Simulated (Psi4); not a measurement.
# B2N2H8 (SMILES [BH2-]1[NH2+][BH2-][NH2+]1): a chain of runs

We compute a series of 10 runs (PBE-D4/def2-SVP, PBE0-D4/def2-TZVP, PBE-D4/def2-TZVPP, r2SCAN-D4/def2-TZVPP, B3LYP-D4/def2-TZVPP, PBE0-D4/def2-TZVPP, wB97M-V/def2-TZVPP, CCSD(T)/def2-TZVPP, and more) of B2N2H8. 

Program for the calculation: Psi4 1.11.

**1. The system as given**

The species is B2N2H8 (12 atoms), meant as a singlet with charge 0. SMILES: `[BH2-]1[NH2+][BH2-][NH2+]1`. Geometry: a rough force-field guess. The run starts from this shape.

Bond lengths: B1–N2 1.457 Å, N2–B3 1.605 Å, B1–N4 1.544 Å, B3–N4 1.510 Å, B1–H5 1.247 Å, B1–H6 1.246 Å, N2–H7 1.033 Å, N2–H8 1.085 Å, B3–H9 1.287 Å, B3–H10 1.099 Å, N4–H11 1.030 Å, N4–H12 0.980 Å. Some angles: B1–N2–B3 81.1°, N2–B1–N4 101.1°, N2–B3–N4 96.2°, B1–N4–B3 81.5°, B1–N2–H7 117.2°, B1–N2–H8 116.6°, B3–N2–H7 110.1°, B3–N2–H8 109.9°, N2–B1–H5 110.5°, N2–B1–H6 113.0°.

**2. A geometry optimisation at PBE-D4/def2-SVP (density fitting) (run 1)**

job.dat

```
memory 4400 mb

molecule {
  0 1
  B     -0.964933    -0.037677    -0.186819
  N     -0.270410    -0.264941     1.073436
  B      1.004390    -0.028001     0.128206
  N      0.221524     0.235336    -1.136296
  H     -1.584000    -1.062250    -0.534692
  H     -1.724514     0.950080    -0.153719
  H     -0.263486    -1.230287     1.442258
  H     -0.334792     0.527005     1.812527
  H      1.624128     0.998071     0.596316
  H      1.639365    -0.925397     0.140911
  H      0.197356     1.203899    -1.486187
  H      0.286767    -0.512294    -1.766720
  symmetry c1
}

set basis def2-SVP
set scf_type df
set geom_maxiter 60
set max_force_g_convergence 0.0005

E, wfn = opt("pbe-d4", return_wfn=True)
```

The run is started by

```
$ psi4 -n 2 job.dat job.out
```

job.out:

```text
[...]
  Running in c1 symmetry.
[...]
  Nuclear repulsion =  126.429045404039158
[...]
  Multiplicity = 1
[...]
  Nalpha       = 16
  Nbeta        = 16
[...]
    Number of basis functions: 96
[...]
   @DF-RKS iter   1:  -163.13539270295809    3.75036e-01   1.09575e-02 ADIIS/DIIS
[...]
   @DF-RKS iter   7:  -163.75495242063454   -6.08225e-12   9.44178e-09 DIIS
[...]
  @DF-RKS Final Energy:  -163.75495242063454
   => Energetics <=
    Nuclear Repulsion Energy =            121.8894090630715112
    One-Electron Energy =                -461.1189832599343390
    Two-Electron Energy =                 200.1729919005290981
    DFT Exchange-Correlation Energy =     -24.6911216752802218
    Empirical Dispersion Energy =          -0.0072484490206177
    VV10 Nonlocal Energy =                  0.0000000000000000
    Total Energy =                       -163.7549524206345382
[...]
 Multipole Moments:
 ------------------------------------------------------------------------------------
     Multipole            Electronic (a.u.)      Nuclear  (a.u.)        Total (a.u.)
 ------------------------------------------------------------------------------------
 L = 1.  Multiply by 2.5417464519 to convert [e a0] to [Debye]
 Dipole X            :         -0.0001160           -0.0015484           -0.0016644
 Dipole Y            :          0.0155550           -0.0013923            0.0141626
 Dipole Z            :          0.0041711           -0.0008185            0.0033526
 Magnitude           :                                                    0.0146489
[...]
  -Total Gradient:
     Atom            X                  Y                   Z
    ------   -----------------  -----------------  -----------------
       1       -0.000077435933     0.000142410500     0.000408255180
       2       -0.000087608018     0.000020367873    -0.000335660047
       3        0.000059431297    -0.000281680624    -0.000233706806
       4        0.000251539262     0.000235717739     0.000259117931
       5        0.000070982162    -0.000049383606    -0.000058361868
       6       -0.000089083858    -0.000051503544    -0.000033151001
       7       -0.000051525002     0.000040859960     0.000100099016
       8       -0.000004724141    -0.000036733846     0.000007332676
       9       -0.000049131532    -0.000010783649     0.000020768432
      10        0.000032873509     0.000107615234     0.000043695731
      11       -0.000021212575    -0.000042942004    -0.000102582249
      12       -0.000033713655    -0.000088972008    -0.000078904851
[...]
    Final optimized geometry and variables:
    Molecular point group: c1
    Full point group: C1
    Geometry (in Angstrom), charge = 0, multiplicity = 1:
    B           -1.093797088561    -0.023928777066    -0.211390067834
    N           -0.211688943882    -0.236918000149     1.115870173073
    B            1.094185537779     0.016515359466     0.210208904988
    N            0.211474026669     0.243394693756    -1.114792462743
    H           -1.671977253268    -1.052789955831    -0.543898797252
    H           -1.811461047974     0.967103587930    -0.134310987791
    H           -0.277005054555    -1.168880920613     1.537254701951
    H           -0.366574738155     0.454354761691     1.856549064846
    H            1.690046532411     1.034957717898     0.543376725339
    H            1.795630632660    -0.985295661646     0.127851645081
    H            0.273356774911     1.180521904415    -1.525165685922
[...]
```

Standard output:

```text
Optimizer: Optimization complete!
```

Wall time 55 s (2 threads of Intel Xeon Platinum 8259CL at 2.50GHz (Skylake/Cascade Lake), shared host); peak memory 1 GiB.

Step by step:

```csv
step,energy from the first frame kept (eV),largest force (eV/Å)
0,0.0000,4.7062
1,-0.7579,2.4207
2,-0.9347,1.1591
3,-1.0060,0.4401
4,-1.0206,0.1586
5,-1.0216,0.0581
6,-1.0218,0.0226
```

After the run. Bond lengths: B1–N2 1.608 Å, N2–B3 1.609 Å, B1–N4 1.610 Å, B3–N4 1.608 Å, B1–H5 1.226 Å, B1–H6 1.226 Å, N2–H7 1.025 Å, N2–H8 1.025 Å, B3–H9 1.226 Å, B3–H10 1.226 Å, N4–H11 1.025 Å, N4–H12 1.025 Å. Some angles: B1–N2–B3 87.7°, N2–B1–N4 92.3°, N2–B3–N4 92.3°, B1–N4–B3 87.7°, B1–N2–H7 115.1°, B1–N2–H8 115.1°, B3–N2–H7 115.2°, B3–N2–H8 115.0°, N2–B1–H5 111.8°, N2–B1–H6 112.1°.

**3. A geometry optimisation at PBE0-D4/def2-TZVP (density fitting) (run 2)**

b2h8n2.inp

```
memory 4400 mb

molecule {
  B     -1.100865    -0.044401    -0.236773
  N     -0.218757    -0.257391     1.090487
  B      1.087117    -0.003957     0.184826
  N      0.204406     0.222922    -1.140175
  H     -1.679046    -1.073263    -0.569282
  H     -1.818529     0.946631    -0.159694
  H     -0.284073    -1.189354     1.511872
  H     -0.373643     0.433882     1.831166
  H      1.682978     1.014485     0.517994
  H      1.788562    -1.005768     0.102469
  H      0.266288     1.160049    -1.550549
  H      0.359659    -0.459451    -1.889111
  symmetry c1
}

set {
  reference               rks
  scf_type                df
  geom_maxiter            50
  max_force_g_convergence 0.0002
}

e_tot, wfn = optimize('pbe0-d4/def2-TZVP', return_wfn=True)
```

The run is started by

```
$ psi4 -n 2 b2h8n2.inp b2h8n2.out
```

b2h8n2.out, shortened:

```text
[...]
  Running in c1 symmetry.
[...]
  Nuclear repulsion =  121.889421359584219
[...]
  Multiplicity = 1
[...]
  Nalpha       = 16
  Nbeta        = 16
[...]
    Number of basis functions: 172
[...]
   @DF-RKS iter   1:  -163.52448329352291   -1.81488e-01   5.64220e-03 DIIS/ADIIS
[...]
   @DF-RKS iter   6:  -163.96603901993342   -2.93596e-11   6.31275e-09 DIIS
[...]
  @DF-RKS Final Energy:  -163.96603901993342
   => Energetics <=
    Nuclear Repulsion Energy =            123.0159120649134081
    One-Electron Energy =                -463.6134080311966272
    Two-Electron Energy =                 195.4978518014693236
    DFT Exchange-Correlation Energy =     -18.8604209463856982
    Empirical Dispersion Energy =          -0.0059739087338773
    VV10 Nonlocal Energy =                  0.0000000000000000
    Total Energy =                       -163.9660390199334188
[...]
 Multipole Moments:
[...]
  -Total Gradient:
     Atom            X                  Y                   Z
    ------   -----------------  -----------------  -----------------
       1       -0.000367142611     0.000058962861     0.000052041343
       2        0.000016261950    -0.000014231001    -0.000377792191
       3        0.000329116198     0.000017216907     0.000002253917
       4        0.000040056613    -0.000052164534     0.000327173242
       5        0.000069135465     0.000034632590     0.000005880386
       6        0.000012100921    -0.000079899951    -0.000021586585
       7       -0.000044757609     0.000016042401     0.000119381904
       8        0.000011805675    -0.000024439619     0.000082381401
       9       -0.000030227500    -0.000050167179    -0.000005015099
      10       -0.000044861056     0.000064189162     0.000008792932
      11        0.000031207501    -0.000011536542    -0.000106079173
      12       -0.000022373171     0.000034320335    -0.000088904909
[...]
```

On the terminal:

```text
Optimizer: Optimization complete!
```

It took 44 s on 2 threads of Intel Xeon Platinum 8259CL at 2.50GHz (Skylake/Cascade Lake), shared host; peak memory 1.5 GiB.

Step by step:

```csv
step,energy from the first frame kept (eV),largest force (eV/Å)
0,0.0000,0.6390
1,-0.0412,0.0522
2,-0.0415,0.0195
```

After the run. Bond lengths: B1–N2 1.598 Å, N2–B3 1.599 Å, B1–N4 1.599 Å, B3–N4 1.598 Å, B1–H5 1.206 Å, B1–H6 1.206 Å, N2–H7 1.010 Å, N2–H8 1.010 Å, B3–H9 1.206 Å, B3–H10 1.206 Å, N4–H11 1.010 Å, N4–H12 1.010 Å. Some angles: B1–N2–B3 87.6°, N2–B1–N4 92.4°, N2–B3–N4 92.4°, B1–N4–B3 87.6°, B1–N2–H7 115.1°, B1–N2–H8 115.0°, B3–N2–H7 115.1°, B3–N2–H8 115.0°, N2–B1–H5 111.8°, N2–B1–H6 112.0°.


**4. A single-point energy at CCSD(T)/def2-TZVPP (density fitting, density fitting for correlation) (run 9)**

calc.in

```
memory 4400 mb

molecule mol {
  0 1
  B
  N 1 1.5983
  B 2 1.598712 1 87.61709
  N 3 1.598338 2 92.38625 1 0.378
  H 1 1.205829 2 111.7895 3 114.21756
  H 1 1.205798 5 114.89671 2 -129.02943
  H 2 1.010074 1 115.05112 6 128.08677
  H 2 1.010132 7 108.18733 1 130.1836
  H 3 1.205876 4 111.91406 1 -115.14712
  H 3 1.205754 9 114.89396 2 -128.92036
  H 4 1.010114 3 115.03273 10 -129.05279
  H 4 1.010081 11 108.19078 3 -130.22016
  symmetry c1
}

set globals {
  basis def2-TZVPP
  scf_type df
  num_frozen_docc 4
  cc_type df
}

energy_value, wavefunction = energy("ccsd(t)", return_wfn=True)
```

The run is started by

```
$ psi4 -i calc.in -o calc.out -n 2
```

calc.out:

```text
[...]
  Running in c1 symmetry.
[...]
  Nuclear repulsion =  123.015910431512410
[...]
  Multiplicity = 1
[...]
  Nalpha       = 16
  Nbeta        = 16
[...]
    Number of basis functions: 236
[...]
   @DF-RHF iter   1:  -162.89725791737825   -3.94031e-01   2.41074e-03 ADIIS/DIIS
[...]
   @DF-RHF iter  10:  -163.06706771455529   -9.86233e-12   2.26133e-09 DIIS
[...]
    Orbital Energies [Eh]
    ---------------------
    Doubly Occupied:
       1A    -15.573300     2A    -15.573280     3A     -7.574488
       4A     -7.574444     5A     -1.221523     6A     -1.156115
       7A     -0.763962     8A     -0.709849     9A     -0.703141
      10A     -0.670211    11A     -0.553822    12A     -0.539111
      13A     -0.536045    14A     -0.447486    15A     -0.427331
      16A     -0.420128
[...]
  @DF-RHF Final Energy:  -163.06706771455529
   => Energetics <=
    Nuclear Repulsion Energy =            123.0159104315124097
    One-Electron Energy =                -463.2774789972384042
    Two-Electron Energy =                 177.1945008511707158
    Total Energy =                       -163.0670677145552929
[...]
 Multipole Moments:
 ------------------------------------------------------------------------------------
     Multipole            Electronic (a.u.)      Nuclear  (a.u.)        Total (a.u.)
 ------------------------------------------------------------------------------------
 L = 1.  Multiply by 2.5417464519 to convert [e a0] to [Debye]
 Dipole X            :          0.0125914           -0.0008076            0.0117839
 Dipole Y            :          0.0002149            0.0001014            0.0003162
 Dipole Z            :          0.0002080           -0.0002041            0.0000039
 Magnitude           :                                                    0.0117881
[...]
      * MP2 total energy:                  -163.746884620410
[...]
      * CCSD total energy:                 -163.789050203332
[...]
      * CCSD(T) total energy                -163.815306987007
[...]
```

Run time: 7.9 min. Hardware: 2 threads of Intel Xeon Platinum 8259CL at 2.50GHz (Skylake/Cascade Lake), shared host; peak memory 0.8 GiB.

**5. The energy at MP2/def2-QZVPP (density fitting, density fitting for correlation) (run 10)**

b2h8n2.in

```
memory 4400 MB

molecule geom {
  0 1
  B     -1.093195    -0.044028    -0.235864
  N     -0.217296    -0.256482     1.084071
  B      1.079343    -0.002442     0.184032
  N      0.202927     0.220343    -1.133900
  H     -1.664161    -1.054901    -0.561680
  H     -1.795298     0.933252    -0.158903
  H     -0.279699    -1.176982     1.495209
  H     -0.370650     0.425558     1.813229
  H      1.663879     1.000440     0.510653
  H      1.768923    -0.988205     0.102828
  H      0.263363     1.144937    -1.536148
  H      0.357226    -0.454317    -1.869623
  symmetry c1
}

set {
  basis def2-QZVPP
  scf_type df
  num_frozen_docc 4
}

E = energy("mp2")
```

The run is started by

```
$ psi4 -i b2h8n2.in -o b2h8n2.out -n 2
```

b2h8n2.out:

```text
[...]
  Running in c1 symmetry.
[...]
  Nuclear repulsion =  123.015925471517093
[...]
  Multiplicity = 1
[...]
  Nalpha       = 16
  Nbeta        = 16
[...]
    Number of basis functions: 468
[...]
   @DF-RHF iter   1:  -162.88793519532328   -3.84351e-01   1.28293e-03 ADIIS/DIIS
[...]
   @DF-RHF iter   9:  -163.07498135433440   -3.78179e-10   6.27872e-09 DIIS
[...]
    Orbital Energies [Eh]
    ---------------------
    Doubly Occupied:
       1A    -15.572565     2A    -15.572544     3A     -7.574188
       4A     -7.574140     5A     -1.221677     6A     -1.156294
       7A     -0.764025     8A     -0.709948     9A     -0.703352
      10A     -0.670337    11A     -0.554080    12A     -0.539280
      13A     -0.536180    14A     -0.447797    15A     -0.427644
      16A     -0.420392
[...]
  @DF-RHF Final Energy:  -163.07498135433440
   => Energetics <=
    Nuclear Repulsion Energy =            123.0159254715170931
    One-Electron Energy =                -463.2929310902546831
    Two-Electron Energy =                 177.2020242644031782
    Total Energy =                       -163.0749813543343976
[...]
 Multipole Moments:
 ------------------------------------------------------------------------------------
     Multipole            Electronic (a.u.)      Nuclear  (a.u.)        Total (a.u.)
 ------------------------------------------------------------------------------------
 L = 1.  Multiply by 2.5417464519 to convert [e a0] to [Debye]
 Dipole X            :         -0.0007725           -0.0001503           -0.0009229
 Dipole Y            :          0.0121970           -0.0007789            0.0114181
 Dipole Z            :          0.0027250           -0.0002717            0.0024533
 Magnitude           :                                                    0.0117151
[...]
```

Wall time 14 s (2 threads of Intel Xeon Platinum 8259CL at 2.50GHz (Skylake/Cascade Lake), shared host); peak memory 2 GiB.

**6. The series**

```csv
run,level,geom maxiter,max force g convergence,energy (Eh),dipole moment (D),HOMO energy (eV),LUMO energy (eV),wall time
1,PBE-D4/def2-SVP (density fitting),60,0.0005,-163.754952,0.04,-6.54,0.48,55 s
2,PBE0-D4/def2-TZVP (density fitting),50,0.0002,-163.966039,0.03,-8.02,0.79,44 s
3,PBE0-D4/def2-TZVP (density fitting),–,–,-163.966039,0.03,–,–,15 min
4,PBE-D4/def2-TZVPP (density fitting),–,–,-163.940443,0.03,-6.65,-0.09,42 s
5,r2SCAN-D4/def2-TZVPP (density fitting),–,–,-164.067405,0.03,-6.93,0.62,2 min
6,B3LYP-D4/def2-TZVPP (density fitting),–,–,-164.196799,0.03,-7.83,0.41,40 s
7,PBE0-D4/def2-TZVPP (density fitting),–,–,-163.969858,0.03,-8.02,0.74,40 s
8,wB97M-V/def2-TZVPP (density fitting),–,–,timeout,–,–,–,2 min
9,"CCSD(T)/def2-TZVPP (density fitting, density fitting for correlation)",–,–,-163.815307,–,-11.43,3.26,7.9 min
10,"MP2/def2-QZVPP (density fitting, density fitting for correlation)",–,–,-163.798892,–,-11.44,2.49,14 s
```

**7. Outcome**

| quantity | value |
| --- | --- |
| run 10, MP2/def2-QZVPP: total energy | -163.79889 Eh |
| run 10, MP2/def2-QZVPP: HOMO energy (Hartree–Fock orbitals) | -11.44 eV |
| run 10, MP2/def2-QZVPP: LUMO energy (Hartree–Fock orbitals) | 2.49 eV |
| run 10, MP2/def2-QZVPP: HOMO–LUMO gap (Hartree–Fock orbitals) | 13.93 eV |
| run 10, MP2/def2-QZVPP: correlation energy (4 core orbitals frozen) | -723.9 mEh |

What this shows: Over runs 4, 5, 6, 7 the HOMO–LUMO gap runs from 6.56 eV (PBE-D4/def2-TZVPP) to 8.77 eV (PBE0-D4/def2-TZVPP). Totals of different functionals can't be ranked against each other. All runs together took 31 min, the longest 15 min. 1 of the 10 runs did not end normally.
